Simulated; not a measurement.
# Monolayer Mn2NO2 (M2XT2-hcp type, a generated structure): relaxation and tunnelling images, part 2 of 3

The task: relax monolayer Mn2NO2 (M2XT2-hcp type, a generated structure) and compute the vacuum tail of its states by energy, as an STM tip samples it.

DFT PBE+D3(BJ), scalar-relativistic, plane waves, PAW. Earlier steps stand in the parts before.

## (4) Relaxing the atoms

Contents of input.yaml:

```yaml
crystal:
  lattice:
    - [2.6609778122, 0.0, 0.0]
    - [-1.3304889061, 2.3044743842, 0.0]
    - [0.0, 0.0, 21.8412082428]
  atoms:
    - { symbol: Mn, position: [0.3333333333, 0.6666666667, 0.5617536852], spin: 1.15 }
    - { symbol: Mn, position: [0.6666666667, 0.3333333333, 0.4382333124], spin: 1.15 }
    - { symbol: "N", position: [0.0, 0.0, 0.5000118949] }
    - { symbol: O, position: [0.0, 0.0, 0.6108273908] }
    - { symbol: O, position: [0.0, 0.0, 0.3891726092] }
basis:
  ecutwfc: 420.0
  fft_grid_basis: typed
kpoints:
  mp_grid: { grid: [12, 12, 1] }
hamiltonian:
  xc: pbe
  dispersion: d3bj
  pseudopotentials: { kind: paw }
scf:
  occupations: { method: gaussian, width: 0.05 }
output:
  forces: true
  eigenvalues: true
  populations: true
efield:
  axis: 3
  dipole_correction: true
  ramp_width: 0.04
magnetization:
  spin_polarized: true
relax:
  adjacent_minimum: "off"
  f_tol: 0.04
  max_steps: 40
```

On the command line:

```bash
$ dft run input.yaml --threads 1 --pin off --max-ram 2211MiB --backend cpu --events-out ev --progress --plain --runs-dir out
```

What it wrote:

```text
Warning: RAYON_NUM_THREADS=1 ignored (pool sized by the plan → 1); use --threads N
Engine: dft, aarch64-unknown-linux-gnu
Pseudopotentials: kind: paw
Pseudopotential: Mn, paw, valence charge 15, recommended cutoff 420 eV (normal), Mn.paw
Pseudopotential: N, paw, valence charge 5, recommended cutoff 420 eV (normal), N.paw
Pseudopotential: O, paw, valence charge 6, recommended cutoff 420 eV (normal), O.paw
Functional definition: PBE
  parameter kappa = 0.804
  parameter beta = 0.06672455060314922
  exchange = pbe_x(kappa = kappa, mu = beta*pi^2/3)
  correlation = pbe_c(beta = beta)
Crystal: 5 atoms, lattice volume = 133.934 Å³
Basis set: ecut = 420 eV, 2659 PW (Γ), exchange–correlation on 36×36×300 points (8 copies of the dense FFT grid, shifted against one another)
Bands: 30, of which v1, the nominal top of the filled ones, is band 24 counted from 1 (23 counted from 0)
Symmetry: 6 space group operations
k-points: 19 of 144 (time reversal used)
Non-local potential: Mn, projectors of the file, l = 0: 3, l = 1: 2, l = 2: 3, l = 3: 1
Non-local potential: N, projectors of the file, l = 0: 2, l = 1: 2, l = 2: 1
Non-local potential: O, projectors of the file, l = 0: 2, l = 1: 2, l = 2: 1
PAW form: soft (Blöchl's): semilocal exchange-correlation on the pseudo side does not see the compensation charge
PAW one-centre angular grid: Mn, 590 points (default); XC on 64 Gauss nodes
PAW one-centre angular grid: N, 110 points (default); XC on 64 Gauss nodes
PAW one-centre angular grid: O, 110 points (default); XC on 64 Gauss nodes
Initial density: superposition of atomic densities (neutral atoms: chi_scale 0, normalization atom)
Starting moments: Σ|m| = 2.3 μB on 2 of 5 sites
Initial wavefunctions: pseudopotential atomic-orbital guess
Functional: x = pbe(κ = 0.804, μ = 0.2195149727645171), c = pbe(β = 0.06672455060314922)
SCF iter   1: F=—  HF=-9322.146906 eV  |F-HF|=—  |Δ(HF+E_count)|=         —  Δρ=7.10e-2 (↑6.82e-2 ↓7.10e-2)  dr2=2.46e1  dr2_m=9.40e-2  M=2.143 μB ∫|m|=2.235 μB  β_m=1.00  ethr=3.10e-3  p=0.000 e·Å  D=4.79e-10 V/Å  ΔV_dip=-0.00 eV  dr2_dipole=4.78e-8  V_vac-E_F(+/−)=6.91/6.91 eV  ⟨swp⟩=10.0  Hψ=6161  notcnv=0
Mixer restart at iter 1: flushing history
efield: sawtooth ramp at fractional position 0.9800 (placed from the atoms, in the widest stretch of the axis that holds none; the zero of the levels goes with the place), width 0.0400; the density the first Hamiltonian is built on has a dipole p = 0.000 e·Å; the dipole correction subtracts the counter field D = 4.79e-10 V/Å, which shifts the + side's vacuum level by -0.00 eV against the − side's; the planar-averaged density in the ramp window peaks in size at 3.4e-6 e/Å³
preconditioner: auto → LDOS  [metal: Δε(μ)=0.029 eV  Ē_g=9.902 eV  σ=0.050 eV  W_gap=0.31  n_scr=14 (ndim 8)  ℏωp=17.9 eV  f_vac=0.653  D(μ)=6.10/eV (n_scr^D=60)]
spin=Collinear: LDOS preconditioning applied to the charge; magnetization (m = ρ↑ − ρ↓) channel mixes plain (no charge-response kernel on spin).
SCF iter   2: F=—  HF=-9318.859565 eV  |F-HF|=—  |Δ(HF+E_count)|=    3.29e0  Δρ=4.91e-2 (↑4.66e-2 ↓4.91e-2)  dr2=1.22e1  dr2_m=5.43e-3  M=2.115 μB ∫|m|=2.281 μB  β_m=0.54  ethr=3.10e-3  p=0.000 e·Å  D=3.74e-5 V/Å  ΔV_dip=-0.00 eV  dr2_dipole=5.66e-7  V_vac-E_F(+/−)=6.69/6.69 eV  ⟨swp⟩=3.0  Hψ=2218  notcnv=0  defer=33
density mixer auto → msr1: a metal under ldos (density of states about μ 2.27 of a free-electron gas's, 14 screened modes)
SCF iter   3: F=—  HF=-9316.177995 eV  |F-HF|=—  |Δ(HF+E_count)|=    2.68e0  Δρ=1.16e-2 (↑1.16e-2 ↓9.76e-3)  dr2=4.89e-1  dr2_m=6.24e-2  M=2.150 μB ∫|m|=2.441 μB  β_m=0.68  ethr=3.10e-3  p=0.000 e·Å  D=6.75e-5 V/Å  ΔV_dip=-0.00 eV  dr2_dipole=1.87e-6  V_vac-E_F(+/−)=6.92/6.92 eV  ⟨swp⟩=3.8  Hψ=2941  notcnv=0  defer=33
SCF iter   4: F=—  HF=-9316.283399 eV  |F-HF|=—  |Δ(HF+E_count)|=   1.05e-1  Δρ=5.49e-3 (↑4.48e-3 ↓5.49e-3)  dr2=2.21e-1  dr2_m=2.75e-3  M=2.139 μB ∫|m|=2.449 μB  β_m=0.59  ethr=1.04e-3  p=-0.000 e·Å  D=-6.98e-5 V/Å  ΔV_dip=0.00 eV  dr2_dipole=3.92e-7  V_vac-E_F(+/−)=6.31/6.31 eV  ⟨swp⟩=2.7  Hψ=1863  notcnv=0  defer=42
SCF iter   5: F=—  HF=-9316.254704 eV  |F-HF|=—  |Δ(HF+E_count)|=         —  Δρ=2.33e-3 (↑1.02e-3 ↓2.33e-3)  dr2=1.05e-2  dr2_m=1.70e-3  M=2.150 μB ∫|m|=2.491 μB  β_m=0.59  ethr=4.69e-4  p=-0.000 e·Å  D=-4.55e-5 V/Å  ΔV_dip=0.00 eV  dr2_dipole=4.03e-7  V_vac-E_F(+/−)=6.63/6.63 eV  ⟨swp⟩=2.0  Hψ=1392  notcnv=0  defer=42
SCF iter   6: F=—  HF=-9316.256784 eV  |F-HF|=—  |Δ(HF+E_count)|=   2.08e-3  Δρ=9.16e-4 (↑9.16e-4 ↓6.80e-4)  dr2=2.90e-4  dr2_m=6.91e-4  M=2.150 μB ∫|m|=2.508 μB  β_m=0.77  ethr=2.24e-5  p=-0.000 e·Å  D=-2.02e-5 V/Å  ΔV_dip=0.00 eV  dr2_dipole=9.63e-9  V_vac-E_F(+/−)=6.69/6.69 eV  ⟨swp⟩=2.6  Hψ=2463  notcnv=0  defer=42
SCF iter   7: F=—  HF=-9316.257444 eV  |F-HF|=—  |Δ(HF+E_count)|=   6.60e-4  Δρ=4.01e-4 (↑3.12e-4 ↓4.01e-4)  dr2=2.83e-4  dr2_m=4.62e-5  M=2.148 μB ∫|m|=2.520 μB  β_m=0.71  ethr=6.17e-7  p=-0.000 e·Å  D=-2.66e-5 V/Å  ΔV_dip=0.00 eV  dr2_dipole=1.06e-7  V_vac-E_F(+/−)=6.68/6.68 eV  ⟨swp⟩=3.1  Hψ=2630  notcnv=0  defer=42
SCF iter   8: F=—  HF=-9316.257324 eV  |F-HF|=—  |Δ(HF+E_count)|=   1.21e-4  Δρ=1.11e-4 (↑1.11e-4 ↓8.50e-5)  dr2=2.01e-5  dr2_m=8.62e-6  M=2.148 μB ∫|m|=2.526 μB  β_m=0.74  ethr=6.03e-7  p=-0.000 e·Å  D=-2.14e-5 V/Å  ΔV_dip=0.00 eV  dr2_dipole=4.00e-9  V_vac-E_F(+/−)=6.68/6.68 eV  ⟨swp⟩=2.2  Hψ=2011  notcnv=0  defer=42
SCF iter   9: F=-9316.257338 eV  HF=-9316.257339 eV  |F-HF|=1.57e-6  |Δ(HF+E_count)|=   1.56e-5  Δρ=4.97e-5 (↑2.85e-5 ↓4.97e-5)  dr2=4.44e-6  dr2_m=6.54e-7  M=2.148 μB ∫|m|=2.527 μB  ethr=4.29e-8  p=-0.000 e·Å  D=-2.33e-5 V/Å  ΔV_dip=0.00 eV  dr2_dipole=1.79e-12  V_vac-E_F(+/−)=6.69/6.69 eV  ⟨swp⟩=10.0  Hψ=6268  notcnv=0
SCF 1 converged in 9 iterations: F = -9316.257338 eV  dr2 = 4.44e-6
relax step   1: F+E_penalty+E_count = -9316.25733755 eV  Δ(F+E_penalty+E_count) = +0.000e0 eV  max|allowed force component| = 8.427e-3 eV/Å  Δτ_max = 0.0000 Å  (9 SCF iters, dr2 threshold 4.00e-5 eV, accepted)
Initial density: handed on by an earlier stage of this run
Starting moments: Σ|m| = 2.3 μB on 2 of 5 sites; this step starts from the density that it was given
Initial wavefunctions: those handed on with the density
iter 1 solved again at ethr=1.10e-8 eV; its pass at ethr=3.10e-3 eV (dr2=5.19e-6 eV) is discarded
SCF iter   1: F=—  HF=-9316.257340 eV  |F-HF|=—  |Δ(HF+E_count)|=         —  Δρ=5.37e-5 (↑2.90e-5 ↓5.37e-5)  dr2=5.19e-6  dr2_m=7.34e-7  M=2.148 μB ∫|m|=2.528 μB  β_m=1.00  ethr=1.10e-8  p=-0.000 e·Å  D=-2.33e-5 V/Å  ΔV_dip=0.00 eV  dr2_dipole=4.54e-10  V_vac-E_F(+/−)=6.69/6.69 eV  ⟨swp⟩=1.0  Hψ=3192  notcnv=0
efield: sawtooth ramp at fractional position 0.9800 (handed on by an earlier solve), width 0.0400; the density the first Hamiltonian is built on has a dipole p = -0.000 e·Å; the dipole correction subtracts the counter field D = -2.33e-5 V/Å, which shifts the + side's vacuum level by +0.00 eV against the − side's; the planar-averaged density in the ramp window peaks in size at 6.0e-6 e/Å³
preconditioner: auto → none  [insulator: Δε(μ)=0.078 eV  Ē_g=8.368 eV  σ=0.050 eV  W_gap=0.67  n_scr=14 (ndim 8)  ℏωp=17.9 eV  f_vac=0.667  D(μ)=1.78/eV (n_scr^D=10)  ε∞_Penn≈5.6]
SCF iter   2: F=—  HF=-9316.257339 eV  |F-HF|=—  |Δ(HF+E_count)|=   7.73e-7  Δρ=1.83e-5 (↑1.83e-5 ↓1.79e-5)  dr2=1.11e-6  dr2_m=1.28e-7  M=2.148 μB ∫|m|=2.528 μB  β_m=1.00  ethr=1.10e-8  p=-0.000 e·Å  D=-1.28e-5 V/Å  ΔV_dip=0.00 eV  dr2_dipole=1.44e-8  V_vac-E_F(+/−)=6.69/6.69 eV  ⟨swp⟩=2.6  Hψ=2022  notcnv=0  κ⁻¹=1.0e0(r=1)
density mixer auto → broyden: gapped, with few screened modes (density of states about μ 2.00 of a free-electron gas's, 14 screened modes)
SCF iter   3: F=—  HF=-9316.257339 eV  |F-HF|=—  |Δ(HF+E_count)|=   5.51e-7  Δρ=1.42e-5 (↑1.42e-5 ↓1.03e-5)  dr2=1.83e-6  dr2_m=5.71e-8  M=2.148 μB ∫|m|=2.528 μB  β_m=1.00  ethr=2.36e-9  p=-0.000 e·Å  D=-6.27e-5 V/Å  ΔV_dip=0.00 eV  dr2_dipole=2.81e-7  V_vac-E_F(+/−)=6.69/6.69 eV  ⟨swp⟩=2.1  Hψ=1642  notcnv=0  κ⁻¹=3.5e-1(r=2)
SCF iter   4: F=—  HF=-9316.257340 eV  |F-HF|=—  |Δ(HF+E_count)|=   2.35e-7  Δρ=1.38e-5 (↑1.38e-5 ↓9.02e-6)  dr2=2.09e-6  dr2_m=5.90e-8  M=2.148 μB ∫|m|=2.528 μB  β_m=1.00  ethr=2.36e-9  p=0.000 e·Å  D=3.66e-5 V/Å  ΔV_dip=-0.00 eV  dr2_dipole=5.69e-7  V_vac-E_F(+/−)=6.69/6.69 eV  ⟨swp⟩=2.0  Hψ=1321  notcnv=0  κ⁻¹=8.1e-2(r=3)
SCF iter   5: F=—  HF=-9316.257340 eV  |F-HF|=—  |Δ(HF+E_count)|=   1.04e-7  Δρ=6.10e-6 (↑6.10e-6 ↓5.09e-6)  dr2=1.54e-7  dr2_m=4.21e-9  M=2.148 μB ∫|m|=2.528 μB  β_m=1.00  ethr=2.36e-9  p=-0.000 e·Å  D=-3.20e-5 V/Å  ΔV_dip=0.00 eV  dr2_dipole=1.84e-8  V_vac-E_F(+/−)=6.69/6.69 eV  ⟨swp⟩=1.6  Hψ=1185  notcnv=0  κ⁻¹=4.5e-3(r=4)
SCF iter   6: F=—  HF=-9316.257340 eV  |F-HF|=—  |Δ(HF+E_count)|=   5.28e-7  Δρ=2.38e-6 (↑2.38e-6 ↓2.04e-6)  dr2=1.29e-8  dr2_m=2.99e-10  M=2.148 μB ∫|m|=2.528 μB  β_m=1.00  ethr=3.28e-10  p=-0.000 e·Å  D=-2.23e-5 V/Å  ΔV_dip=0.00 eV  dr2_dipole=5.97e-13  V_vac-E_F(+/−)=6.69/6.69 eV  ⟨swp⟩=2.6  Hψ=1816  notcnv=0  κ⁻¹=5.1e-4(r=5)
SCF iter   7: F=—  HF=-9316.257340 eV  |F-HF|=—  |Δ(HF+E_count)|=   2.04e-7  Δρ=1.42e-6 (↑1.42e-6 ↓1.22e-6)  dr2=6.97e-9  dr2_m=9.61e-11  M=2.148 μB ∫|m|=2.528 μB  β_m=1.00  ethr=2.74e-11  p=-0.000 e·Å  D=-2.12e-5 V/Å  ΔV_dip=0.00 eV  dr2_dipole=1.13e-10  V_vac-E_F(+/−)=6.69/6.69 eV  ⟨swp⟩=2.8  Hψ=2318  notcnv=0  κ⁻¹=1.1e-4(r=6)
SCF iter   8: F=—  HF=-9316.257341 eV  |F-HF|=—  |Δ(HF+E_count)|=   1.41e-7  Δρ=9.41e-7 (↑9.41e-7 ↓6.86e-7)  dr2=3.74e-9  dr2_m=5.77e-11  M=2.148 μB ∫|m|=2.528 μB  β_m=1.00  ethr=1.48e-11  p=-0.000 e·Å  D=-2.23e-5 V/Å  ΔV_dip=0.00 eV  dr2_dipole=1.05e-11  V_vac-E_F(+/−)=6.69/6.69 eV  ⟨swp⟩=2.8  Hψ=2204  notcnv=0  κ⁻¹=1.4e-5(r=7)
SCF iter   9: F=—  HF=-9316.257341 eV  |F-HF|=—  |Δ(HF+E_count)|=   6.98e-8  Δρ=5.30e-7 (↑5.30e-7 ↓4.37e-7)  dr2=1.37e-9  dr2_m=1.34e-11  M=2.148 μB ∫|m|=2.528 μB  β_m=1.00  ethr=7.96e-12  p=-0.000 e·Å  D=-2.18e-5 V/Å  ΔV_dip=0.00 eV  dr2_dipole=8.21e-12  V_vac-E_F(+/−)=6.69/6.69 eV  ⟨swp⟩=3.1  Hψ=2404  notcnv=0  κ⁻¹=2.2e-6(r=8)
SCF iter  10: F=-9316.257341 eV  HF=-9316.257341 eV  |F-HF|=9.14e-9  |Δ(HF+E_count)|=   1.43e-8  Δρ=1.31e-6 (↑1.31e-6 ↓1.04e-6)  dr2=1.05e-8  dr2_m=6.49e-11  M=2.148 μB ∫|m|=2.528 μB  ethr=2.91e-12  p=-0.000 e·Å  D=-2.21e-5 V/Å  ΔV_dip=0.00 eV  dr2_dipole=4.48e-10  V_vac-E_F(+/−)=6.69/6.69 eV  ⟨swp⟩=2.7  Hψ=4424  notcnv=0
SCF 2 converged in 10 iterations: F = -9316.257341 eV  dr2 = 1.05e-8
relax step   2: F+E_penalty+E_count = -9316.25734067 eV  Δ(F+E_penalty+E_count) = -3.124e-6 eV  max|allowed force component| = 8.482e-3 eV/Å  Δτ_max = 0.0000 Å  (10 SCF iters, accepted)
an SCF from antiferromagnetic starting moments (-2.00, 2.00, 0.00, 0.00, 0.00 Bohr magnetons, atom by atom) was not made, so that it is not known whether that order lies lower: the deck asks for what bars it, or types moments that do (magnetization.spin_polarized, in the input reference, names some of the keys), or the run goes by scf.lower_state_search: light, the default, which as a rule tries one only behind a close that has lost an order of both signs, or on which an open d or half-filled 4f shell of a PAW file has lost a moment that was set nearer to Hund's than to what is left; or, under a Hubbard U, one that names an f shell that the input leaves bare beside given moments, or a larger moment for a shell of low spin that is given one. standard, with a start from the atoms, tries one behind each close (in a relaxation, ahead of its steps or at their end). To set out from that order, type those moments (crystal.atoms[].spin; where shells were raised to Hund's moment, beside crystal.symmetry.detect: false) under scf.lower_state_search: light. The bands of the close that named these starting moments, or of the one ahead of a search that led to it (under cold or Methfessel-Paxton smearing those of the Gaussian ahead of it) read a cost of +43.70 meV for the turn to them, carried on from a small turn (+43.70 by the pairs of d shells alone)
SCF converged after 10 iterations
Stability not checked: this state was not tested for a lower state beside it, because the mixer in use, unlike msr1, does not test its closes by its own steps (another_mixer; see scf.mixing.algorithm and scf.lower_state_search)
Magnetization: 2.1483 μB (24.5742 up, 22.4258 down)
Absolute magnetization: 2.5302 μB (∫|ρ↑−ρ↓|, with the PAW one-centre terms)
Spin contamination: 0.0521 ħ² per cell (⟨S²⟩ above its minimum at these occupations)
Per-site moments (μB) at R_I (Å): [(1.026609420816385, 0.7727177754719748), (1.0280731197664723, 0.7726507539950518), (-0.04211972996528091, 0.8432332578416554), (-0.05463012188091433, 0.7727177754719748), (-0.05463375302016815, 0.7726507539950518)]
Free energy (F): -9316.257341 eV
Harris-Foulkes:  -9316.257341 eV  (|F-HF|=9.14e-9)
Internal energy: -9316.255116 eV  (E = F + TS)
E sigma→0 (E₀):  -9316.256228 eV
Entropy (-TS):   -0.002225 eV (-0.445 meV/atom)
Fermi energy:    0.137408 eV
Dipole field:    D = -0.000057 V/Å  (p = -0.000042 e·Å, saw-weighted, corrected)
Work function:   Φ+ = 6.6862 eV   Φ− = 6.6849 eV
Levels:          The Fermi level and band energies are counted from a zero that moves with the ramp; work functions are not
--- Per-component energies (eV) ---
  E_band       = -1120.742429
  E_kinetic    = 1091.645611
  E_local      = -68186.917091  (includes V_loc(G=0)·N_el)
  E_nonlocal   = 616.586211
  E_hartree    = 33294.596376
  E_xc         = -436.756037
  E_vxc        = -558.321530  (∫ρ·V_xc dr)
  E_paw        = -3034.344826  (= ΣΔE_a)
  E_vpaw       = -672.923227  (= ΣTr[D̂ρ^β])
  E_aug_tail   = 0.004838  (compensation charges beyond the density's cutoff)
  E_efield     = 0.000000  (sawtooth field / dipole correction)
  E_vefield    = -0.000000  (∫n·V_field dr)
  E_ewald      = 27339.746550
  E_disp       = -0.816747  (pairwise vdW)
  E_smearing   = -0.002225  (= −TS)
  E_closure    = -0.000000  (closes the sum)
  Σ components = -9316.257341   (vs F -9316.257341, Δ=0.00e0)
--- Forces (eV/Å), atoms counted from 1 ---
  atom   1  Mn     0.00000000    -0.00000000    -0.00262633
  atom   2  Mn     0.00000000     0.00000000     0.00848210
  atom   3  N      0.00000000     0.00000000    -0.00348805
  atom   4  O      0.00000000     0.00000000     0.00475372
  atom   5  O      0.00000000    -0.00000000    -0.00711949
  max |Σ_I F_I| component: 1.96e-6 eV/Å
--- Band table (eV; the first three rows and the last of 38) ---
  k-point 0 ↑: bands = ["-80.8985", "-80.8939", "-49.7844", "-49.7310", "-49.4366", "-49.4366", "-49.4342", "-49.4342", "-20.2053", "-19.9779", "-16.9099", "-8.2275", "-6.1476", "-4.9886", "-4.9886", "-4.8430", "-4.8430", "-3.4102", "-3.4102", "-2.8159", "-1.8394", "-1.8394", "-0.9933", "-0.9371", "1.0753", "1.0753", "1.2967", "1.2967", "1.5856", "1.5856"]
  k-point 1 ↑: bands = ["-80.8954", "-80.8909", "-49.7796", "-49.7281", "-49.4588", "-49.4561", "-49.4420", "-49.4388", "-20.1215", "-19.9121", "-16.8345", "-8.1149", "-6.0937", "-5.1283", "-5.0592", "-4.9112", "-4.8090", "-3.6599", "-3.5669", "-2.9784", "-1.8203", "-1.5667", "-1.0476", "-0.9936", "1.0005", "1.0979", "1.1927", "1.3179", "1.3914", "1.6068"]
  k-point 2 ↑: bands = ["-80.8868", "-80.8827", "-49.7664", "-49.7202", "-49.5191", "-49.5155", "-49.4563", "-49.4518", "-19.8926", "-19.7306", "-16.6103", "-7.8210", "-6.1625", "-5.5483", "-5.2659", "-4.7487", "-4.7243", "-4.3326", "-3.8865", "-3.1744", "-1.7496", "-1.4864", "-1.2902", "-0.8982", "0.8328", "0.9995", "1.0279", "1.1851", "1.3023", "1.8438"]
  k-point 18 ↓: bands = ["-79.5296", "-79.5271", "-48.4855", "-48.4718", "-48.4436", "-48.4410", "-48.2650", "-48.2628", "-18.9122", "-18.8995", "-14.9399", "-7.0770", "-7.0759", "-6.4251", "-6.2351", "-6.2349", "-4.8957", "-4.8951", "-4.2575", "-3.3800", "-1.0932", "-1.0919", "0.4328", "0.4341", "1.0325", "2.1155", "2.1288", "2.3135", "2.3137", "3.1999"]
--- Relaxed structure (2 steps of the walk, 2 accepted, 0 SCFs on fresh bases) ---
  F+E_penalty+E_count = -9316.25734067 eV   max|allowed force component| = 8.482e-3 eV/Å
  atoms:
    - { symbol: Mn, position: [0.3333333333333333, 0.6666666666666667, 0.5617536852] }
    - { symbol: Mn, position: [0.6666666666666666, 0.3333333333333333, 0.43823331239999996] }
    - { symbol: N, position: [0.0, 0.0, 0.5000118949] }
    - { symbol: O, position: [0.0, 0.0, 0.6108273908] }
    - { symbol: O, position: [0.0, 0.0, 0.3891726092] }
--- Löwdin populations: 5 sites ---
  site symbol       q [e]    m [muB]
     0     Mn     14.0701     1.1399
     1     Mn     14.0701     1.1416
     2      N      5.7404    -0.0173
     3      O      6.4459    -0.0583
     4      O      6.4459    -0.0583
  spilling = 0.004843 (of n_electrons = 47.000000)
```

It took 77 s on 1 thread of Arm Neoverse N1, shared host; peak memory 0.43 GiB.

Relaxation path:

```
step  E - E(step 1) (eV/cell)  largest force component (eV/Å)
   1                   0.0000                          0.0084
   2                   0.0000                          0.0085
```

Step 1 is the start.

Read from this run: work function 6.69 eV.

[end of part 2 of 3]
